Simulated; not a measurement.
# AlGa2As3: properties of a relaxed candidate, part 3 of 3

Aim: for this structure of AlGa2As3, see whether it has a gap, which orbitals make up the states near it and how charge is shared, tighten the relaxation and compute its phonons.

DFT PBE, scalar-relativistic, plane waves, PAW.

## (5) Force constants and dispersion

Input file input.yaml:

```yaml
crystal:
  lattice:
    - [4.0472377092, 2.89e-08, 0.0]
    - [-2.0236188796, 3.5050106568, 0.0]
    - [0.0, 0.0, 19.9931135857]
  atoms:
    - { symbol: Al, position: [0.3333333333, 0.6666666667, 0.3329106008] }
    - { symbol: Al, position: [0.6666666667, 0.3333333333, 0.8329106008] }
    - { symbol: Ga, position: [0.3333333333, 0.6666666667, 0.6669063978] }
    - { symbol: Ga, position: [0.3333333333, 0.6666666667, 0.9999933098] }
    - { symbol: Ga, position: [0.6666666667, 0.3333333333, 0.1669063978] }
    - { symbol: Ga, position: [0.6666666667, 0.3333333333, 0.4999933098] }
    - { symbol: As, position: [0.3333333333, 0.6666666667, 0.1248145355] }
    - { symbol: As, position: [0.3333333333, 0.6666666667, 0.4575849059] }
    - { symbol: As, position: [0.3333333333, 0.6666666667, 0.7917912501] }
    - { symbol: As, position: [0.6666666667, 0.3333333333, 0.2917912501] }
    - { symbol: As, position: [0.6666666667, 0.3333333333, 0.6248145355] }
    - { symbol: As, position: [0.6666666667, 0.3333333333, 0.9575849059] }
basis:
  ecutwfc: 420
kpoints:
  mp_grid: { grid: [12, 12, 2] }
hamiltonian:
  xc: pbe
scf:
  occupations: { method: fixed }
output:
  eigenvalues: true
phonons:
  method: dfpt
  dielectric: true
  rigid_motions: translations
  qmesh: [2, 2, 1]
  temperatures: { t_max: 1000, t_step: 100 }
  qpath:
    path:
      - [[0.0, 0.0, 0.0], [0.5, 0.0, 0.0], [0.33333333, 0.33333333, 0.0], [0.0, 0.0, 0.0], [0.0, 0.0, 0.5], [0.5, 0.0, 0.5], [0.33333333, 0.33333333, 0.5], [0.0, 0.0, 0.5]]
      - [[0.5, 0.0, 0.5], [0.5, 0.0, 0.0]]
      - [[0.33333333, 0.33333333, 0.5], [0.33333333, 0.33333333, 0.0]]
    npoints: 8
```

Launch:

```
dft run input.yaml --threads 4 --pin off --max-ram 8192MiB --backend cpu --events-out ev --progress --plain --runs-dir out
```

The program printed:

```text
Warning: phonons: the dynamical matrix that this run interpolates holds no multipole term above the dipole-dipole one, and a site of this crystal is no centre of inversion, so its interpolated transverse optical and acoustic branches and sound speeds can stay off near Gamma, and the density of states and the thermodynamics with them. What a run solves at a wave vector of phonons.qpoints, Gamma apart, where the deck admits one, is free of this, and under fd what a larger phonons.supercell samples
Warning: RAYON_NUM_THREADS=4 ignored (pool sized by the plan → 4); use --threads N
Engine: dft, aarch64-unknown-linux-gnu
Pseudopotentials: kind: paw
Pseudopotential: Al, paw, valence charge 3, recommended cutoff 420 eV (normal), Al.paw
Pseudopotential: Ga, paw, valence charge 13, recommended cutoff 420 eV (normal), Ga.paw
Pseudopotential: As, paw, valence charge 15, recommended cutoff 420 eV (normal), As.paw
Functional definition: PBE
  parameter kappa = 0.804
  parameter beta = 0.06672455060314922
  exchange = pbe_x(kappa = kappa, mu = beta*pi^2/3)
  correlation = pbe_c(beta = beta)
Crystal: 12 atoms, lattice volume = 283.615 Å³
Basis set: ecut = 420 eV, 5539 PW (Γ), exchange–correlation on 60×60×288 points (8 copies of the dense FFT grid, shifted against one another)
Bands: 89, of which v1, the nominal top of the filled ones, is band 74 counted from 1 (73 counted from 0)
Symmetry: 12 space group operations
k-points: 86 of 288 (irreducible under 2 space group operations, time reversal used)
Non-local potential: Al, projectors of the file, l = 0: 2, l = 1: 2, l = 2: 1
Non-local potential: Ga, projectors of the file, l = 0: 2, l = 1: 2, l = 2: 3, l = 3: 1
Non-local potential: As, projectors of the file, l = 0: 2, l = 1: 2, l = 2: 3, l = 3: 1
PAW form: soft (Blöchl's): semilocal exchange-correlation on the pseudo side does not see the compensation charge
PAW one-centre angular grid: Al, 110 points (default); XC on 64 Gauss nodes
PAW one-centre angular grid: Ga, 590 points (default); XC on 64 Gauss nodes
PAW one-centre angular grid: As, 590 points (default); XC on 64 Gauss nodes
Initial density: superposition of atomic densities (neutral atoms: chi_scale 0, normalization atom), corrected by the library's trained network
Initial wavefunctions: pseudopotential atomic-orbital guess
Functional: x = pbe(κ = 0.804, μ = 0.2195149727645171), c = pbe(β = 0.06672455060314922)
SCF iter   1: F=—  HF=-45348.544733 eV  |F-HF|=—  |Δ(HF+E_count)|=         —  Δρ=1.50e-3  dr2=1.65e-2  ethr=1.77e-3  ⟨swp⟩=4.8  Hψ=23874  notcnv=0  defer=1009
preconditioner: auto → Resta (q_TF=auto, 2.448 Å⁻¹)  ε∞=3.5  [insulator: Δε(μ)=0.515 eV  Ē_g=13.074 eV  n_scr=80 (ndim 8)  ℏωp=20.7 eV  f_vac=0.064  ε∞_Penn≈3.5]
SCF iter   2: F=—  HF=-45348.537577 eV  |F-HF|=—  |Δ(HF+E_count)|=   7.16e-3  Δρ=8.05e-4  dr2=2.95e-3  ethr=1.12e-5  ⟨swp⟩=2.4  Hψ=12856  notcnv=0  defer=1117
SCF iter   3: F=—  HF=-45348.537413 eV  |F-HF|=—  |Δ(HF+E_count)|=   1.64e-4  Δρ=4.05e-4  dr2=5.79e-4  ethr=2.00e-6  ⟨swp⟩=2.0  Hψ=10834  notcnv=0  defer=1117
SCF iter   4: F=—  HF=-45348.537296 eV  |F-HF|=—  |Δ(HF+E_count)|=   1.17e-4  Δρ=1.59e-4  dr2=1.10e-4  ethr=3.91e-7  ⟨swp⟩=2.0  Hψ=10672  notcnv=0  defer=1050
SCF iter   5: F=—  HF=-45348.537366 eV  |F-HF|=—  |Δ(HF+E_count)|=   7.00e-5  Δρ=4.35e-5  dr2=9.55e-6  ethr=7.43e-8  ⟨swp⟩=3.0  Hψ=12961  notcnv=0  defer=788
SCF iter   6: F=—  HF=-45348.537413 eV  |F-HF|=—  |Δ(HF+E_count)|=   4.73e-5  Δρ=1.85e-5  dr2=1.25e-6  ethr=6.45e-9  ⟨swp⟩=2.0  Hψ=13241  notcnv=0  defer=777
SCF iter   7: F=—  HF=-45348.537413 eV  |F-HF|=—  |Δ(HF+E_count)|=   9.73e-8  Δρ=6.96e-6  dr2=1.19e-7  ethr=8.44e-10  ⟨swp⟩=2.0  Hψ=13241  notcnv=0  defer=777
SCF iter   8: F=—  HF=-45348.537414 eV  |F-HF|=—  |Δ(HF+E_count)|=   3.74e-7  Δρ=1.82e-6  dr2=1.08e-8  ethr=8.06e-11  ⟨swp⟩=2.0  Hψ=13241  notcnv=0  defer=777
SCF iter   9: F=—  HF=-45348.537414 eV  |F-HF|=—  |Δ(HF+E_count)|=   1.10e-8  Δρ=8.20e-7  dr2=2.29e-9  ethr=7.28e-12  ⟨swp⟩=2.0  Hψ=13241  notcnv=0  defer=777
SCF iter  10: F=—  HF=-45348.537414 eV  |F-HF|=—  |Δ(HF+E_count)|=   4.64e-9  Δρ=3.64e-7  dr2=5.81e-10  ethr=1.55e-12  ⟨swp⟩=2.0  Hψ=12381  notcnv=0  defer=777
SCF iter  11: F=-45348.537414 eV  HF=-45348.537414 eV  |F-HF|=2.91e-11  |Δ(HF+E_count)|=  9.60e-10  Δρ=1.28e-7  dr2=5.60e-11  ethr=1.00e-12  ⟨swp⟩=11.3  Hψ=50667  notcnv=0
SCF 1 converged in 11 iterations: F = -45348.537414 eV  dr2 = 5.60e-11
DFPT response loops at Γ: preconditioner auto → Resta (q_TF=auto, 2.448 Å⁻¹)  ε∞=10.7 (no band partly filled); β = 1.00, the filter's whole step (`scf.mixing.beta` (0.50) is not read by the response loops at its default; to damp them type it under 1.00, their step now; it binds the ground state too); Broyden in place of MSR1
the run's response loops start from zero, take more passes and end by a threshold: the memory limit or budget leaves too little room for the subspace of the ground state's own states beside the solves, or none could be made (phonons.method)
── the response to a field on a shifted mesh, of 12×12×2 k-points 0 0.25 0 of a step off Γ: an SCF that follows is theirs, and a resumed run solves both again ──
Symmetry: 4 space group operations
k-points: 288 (irreducible under 1 space group operation)
Initial density: handed on by an earlier stage of this run
Initial wavefunctions: pseudopotential atomic-orbital guess (no wavefunctions were taken with the density)
iter 1 solved again at ethr=1.13e-7 eV; its pass at ethr=3.10e-3 eV (dr2=1.67e-4 eV) is discarded
SCF iter   1: F=—  HF=-45348.538027 eV  |F-HF|=—  |Δ(HF+E_count)|=         —  Δρ=1.29e-5  dr2=4.17e-7  ethr=1.13e-7  ⟨swp⟩=2.6  Hψ=132148  notcnv=0  defer=3744
preconditioner: auto → Resta (q_TF=auto, 2.448 Å⁻¹)  ε∞=3.5  [insulator: Δε(μ)=0.645 eV  Ē_g=13.063 eV  n_scr=80 (ndim 8)  ℏωp=20.7 eV  f_vac=0.059  ε∞_Penn≈3.5]
SCF iter   2: F=—  HF=-45348.538065 eV  |F-HF|=—  |Δ(HF+E_count)|=   3.79e-5  Δρ=6.54e-6  dr2=1.07e-7  ethr=2.82e-10  ⟨swp⟩=2.0  Hψ=35837  notcnv=0  defer=3301
SCF iter   3: F=-45348.538065 eV  HF=-45348.538065 eV  |F-HF|=7.89e-9  |Δ(HF+E_count)|=   1.96e-8  Δρ=1.66e-6  dr2=7.96e-9  ethr=6.76e-11  ⟨swp⟩=9.1  Hψ=93961  notcnv=0
SCF 1 converged in 3 iterations: F = -45348.538065 eV  dr2 = 7.96e-9
WARN: field response: the 12×12×2 k-mesh looks too coarse for the field response at k = (0.0000, 0.0000, 0.0000), direct gap 0.524 eV: take ε∞, Z* and everything formed from them as unconverged in the mesh. The response there varies over an interband length of 4.95 Å as this mesh's differences read it, which a coarse mesh reads short; the mesh's real-space period, 40.0 Å, is under 14 times that, 69.3 Å: for a basis or its points there was no room (the run's memory limit does not hold the making of the basis), and two shifted k-meshes were not solved: memory limit exceeded: the `dfpt response` phase needs 12.77 GiB against the run's memory maximum of 8.00 GiB; else type a denser kpoints.mp_grid, and compare
DFPT response loops at Γ: mixed as the last ones told, above
```

Run time: 54 min. Hardware: 4 threads of Arm Neoverse V1, shared host.

It was stopped at the time limit.

## (6) Linear response at Γ

input.yaml: that of step 5 with these lines changed.

```diff
@@ -32,9 +32 @@
   rigid_motions: translations
-  qmesh: [2, 2, 1]
-  temperatures: { t_max: 1000, t_step: 100 }
-  qpath:
-    path:
-      - [[0.0, 0.0, 0.0], [0.5, 0.0, 0.0], [0.33333333, 0.33333333, 0.0], [0.0, 0.0, 0.0], [0.0, 0.0, 0.5], [0.5, 0.0, 0.5], [0.33333333, 0.33333333, 0.5], [0.0, 0.0, 0.5]]
-      - [[0.5, 0.0, 0.5], [0.5, 0.0, 0.0]]
-      - [[0.33333333, 0.33333333, 0.5], [0.33333333, 0.33333333, 0.0]]
-    npoints: 8
```

Launch:

```
dft run input.yaml --threads 4 --pin off --max-ram 8192MiB --backend cpu --events-out ev --progress --plain --runs-dir out
```

The program printed:

```text
Warning: RAYON_NUM_THREADS=4 ignored (pool sized by the plan → 4); use --threads N
Engine: dft, aarch64-unknown-linux-gnu
Pseudopotentials: kind: paw
Pseudopotential: Al, paw, valence charge 3, recommended cutoff 420 eV (normal), Al.paw
Pseudopotential: Ga, paw, valence charge 13, recommended cutoff 420 eV (normal), Ga.paw
Pseudopotential: As, paw, valence charge 15, recommended cutoff 420 eV (normal), As.paw
Functional definition: PBE
  parameter kappa = 0.804
  parameter beta = 0.06672455060314922
  exchange = pbe_x(kappa = kappa, mu = beta*pi^2/3)
  correlation = pbe_c(beta = beta)
Crystal: 12 atoms, lattice volume = 283.615 Å³
Basis set: ecut = 420 eV, 5539 PW (Γ), exchange–correlation on 60×60×288 points (8 copies of the dense FFT grid, shifted against one another)
Bands: 89, of which v1, the nominal top of the filled ones, is band 74 counted from 1 (73 counted from 0)
Symmetry: 12 space group operations
k-points: 86 of 288 (irreducible under 2 space group operations, time reversal used)
Non-local potential: Al, projectors of the file, l = 0: 2, l = 1: 2, l = 2: 1
Non-local potential: Ga, projectors of the file, l = 0: 2, l = 1: 2, l = 2: 3, l = 3: 1
Non-local potential: As, projectors of the file, l = 0: 2, l = 1: 2, l = 2: 3, l = 3: 1
PAW form: soft (Blöchl's): semilocal exchange-correlation on the pseudo side does not see the compensation charge
PAW one-centre angular grid: Al, 110 points (default); XC on 64 Gauss nodes
PAW one-centre angular grid: Ga, 590 points (default); XC on 64 Gauss nodes
PAW one-centre angular grid: As, 590 points (default); XC on 64 Gauss nodes
Initial density: superposition of atomic densities (neutral atoms: chi_scale 0, normalization atom), corrected by the library's trained network
Initial wavefunctions: pseudopotential atomic-orbital guess
Functional: x = pbe(κ = 0.804, μ = 0.2195149727645171), c = pbe(β = 0.06672455060314922)
SCF iter   1: F=—  HF=-45348.544733 eV  |F-HF|=—  |Δ(HF+E_count)|=         —  Δρ=1.50e-3  dr2=1.65e-2  ethr=1.77e-3  ⟨swp⟩=4.8  Hψ=23874  notcnv=0  defer=1009
preconditioner: auto → Resta (q_TF=auto, 2.448 Å⁻¹)  ε∞=3.5  [insulator: Δε(μ)=0.515 eV  Ē_g=13.074 eV  n_scr=80 (ndim 8)  ℏωp=20.7 eV  f_vac=0.064  ε∞_Penn≈3.5]
SCF iter   2: F=—  HF=-45348.537577 eV  |F-HF|=—  |Δ(HF+E_count)|=   7.16e-3  Δρ=8.05e-4  dr2=2.95e-3  ethr=1.12e-5  ⟨swp⟩=2.4  Hψ=12856  notcnv=0  defer=1117
SCF iter   3: F=—  HF=-45348.537413 eV  |F-HF|=—  |Δ(HF+E_count)|=   1.64e-4  Δρ=4.05e-4  dr2=5.79e-4  ethr=2.00e-6  ⟨swp⟩=2.0  Hψ=10834  notcnv=0  defer=1117
SCF iter   4: F=—  HF=-45348.537296 eV  |F-HF|=—  |Δ(HF+E_count)|=   1.17e-4  Δρ=1.59e-4  dr2=1.10e-4  ethr=3.91e-7  ⟨swp⟩=2.0  Hψ=10672  notcnv=0  defer=1050
SCF iter   5: F=—  HF=-45348.537366 eV  |F-HF|=—  |Δ(HF+E_count)|=   7.00e-5  Δρ=4.35e-5  dr2=9.55e-6  ethr=7.43e-8  ⟨swp⟩=3.0  Hψ=12961  notcnv=0  defer=788
SCF iter   6: F=—  HF=-45348.537413 eV  |F-HF|=—  |Δ(HF+E_count)|=   4.73e-5  Δρ=1.85e-5  dr2=1.25e-6  ethr=6.45e-9  ⟨swp⟩=2.0  Hψ=13241  notcnv=0  defer=777
SCF iter   7: F=—  HF=-45348.537413 eV  |F-HF|=—  |Δ(HF+E_count)|=   9.73e-8  Δρ=6.96e-6  dr2=1.19e-7  ethr=8.44e-10  ⟨swp⟩=2.0  Hψ=13241  notcnv=0  defer=777
SCF iter   8: F=—  HF=-45348.537414 eV  |F-HF|=—  |Δ(HF+E_count)|=   3.74e-7  Δρ=1.82e-6  dr2=1.08e-8  ethr=8.06e-11  ⟨swp⟩=2.0  Hψ=13241  notcnv=0  defer=777
SCF iter   9: F=—  HF=-45348.537414 eV  |F-HF|=—  |Δ(HF+E_count)|=   1.10e-8  Δρ=8.20e-7  dr2=2.29e-9  ethr=7.28e-12  ⟨swp⟩=2.0  Hψ=13241  notcnv=0  defer=777
SCF iter  10: F=—  HF=-45348.537414 eV  |F-HF|=—  |Δ(HF+E_count)|=   4.64e-9  Δρ=3.64e-7  dr2=5.81e-10  ethr=1.55e-12  ⟨swp⟩=2.0  Hψ=12381  notcnv=0  defer=777
SCF iter  11: F=-45348.537414 eV  HF=-45348.537414 eV  |F-HF|=2.91e-11  |Δ(HF+E_count)|=  9.60e-10  Δρ=1.28e-7  dr2=5.60e-11  ethr=1.00e-12  ⟨swp⟩=11.3  Hψ=50667  notcnv=0
SCF 1 converged in 11 iterations: F = -45348.537414 eV  dr2 = 5.60e-11
DFPT response loops at Γ: preconditioner auto → Resta (q_TF=auto, 2.448 Å⁻¹)  ε∞=10.7 (no band partly filled); β = 1.00, the filter's whole step (`scf.mixing.beta` (0.50) is not read by the response loops at its default; to damp them type it under 1.00, their step now; it binds the ground state too); Broyden in place of MSR1
the run's response loops start from zero, take more passes and end by a threshold: the memory limit or budget leaves too little room for the subspace of the ground state's own states beside the solves, or none could be made (phonons.method)
```

Wall time 18 min (4 threads of Arm Neoverse V1, shared host).

The run hit its time limit, so its numbers aren't used.

## (7) What came out

The summary covers parts 1 to 3.

| quantity | value |
| --- | --- |
| gap | 0.52 eV, direct on the path |

**Reading.** The gap is 0.52 eV, with the valence top at Γ and the conduction bottom at Γ on the path. Of the projected weight, the top eV of the valence band is As 4p (79 %), and the lowest eV of the conduction band Ga 4s (27 %) and As 4p (21 %).
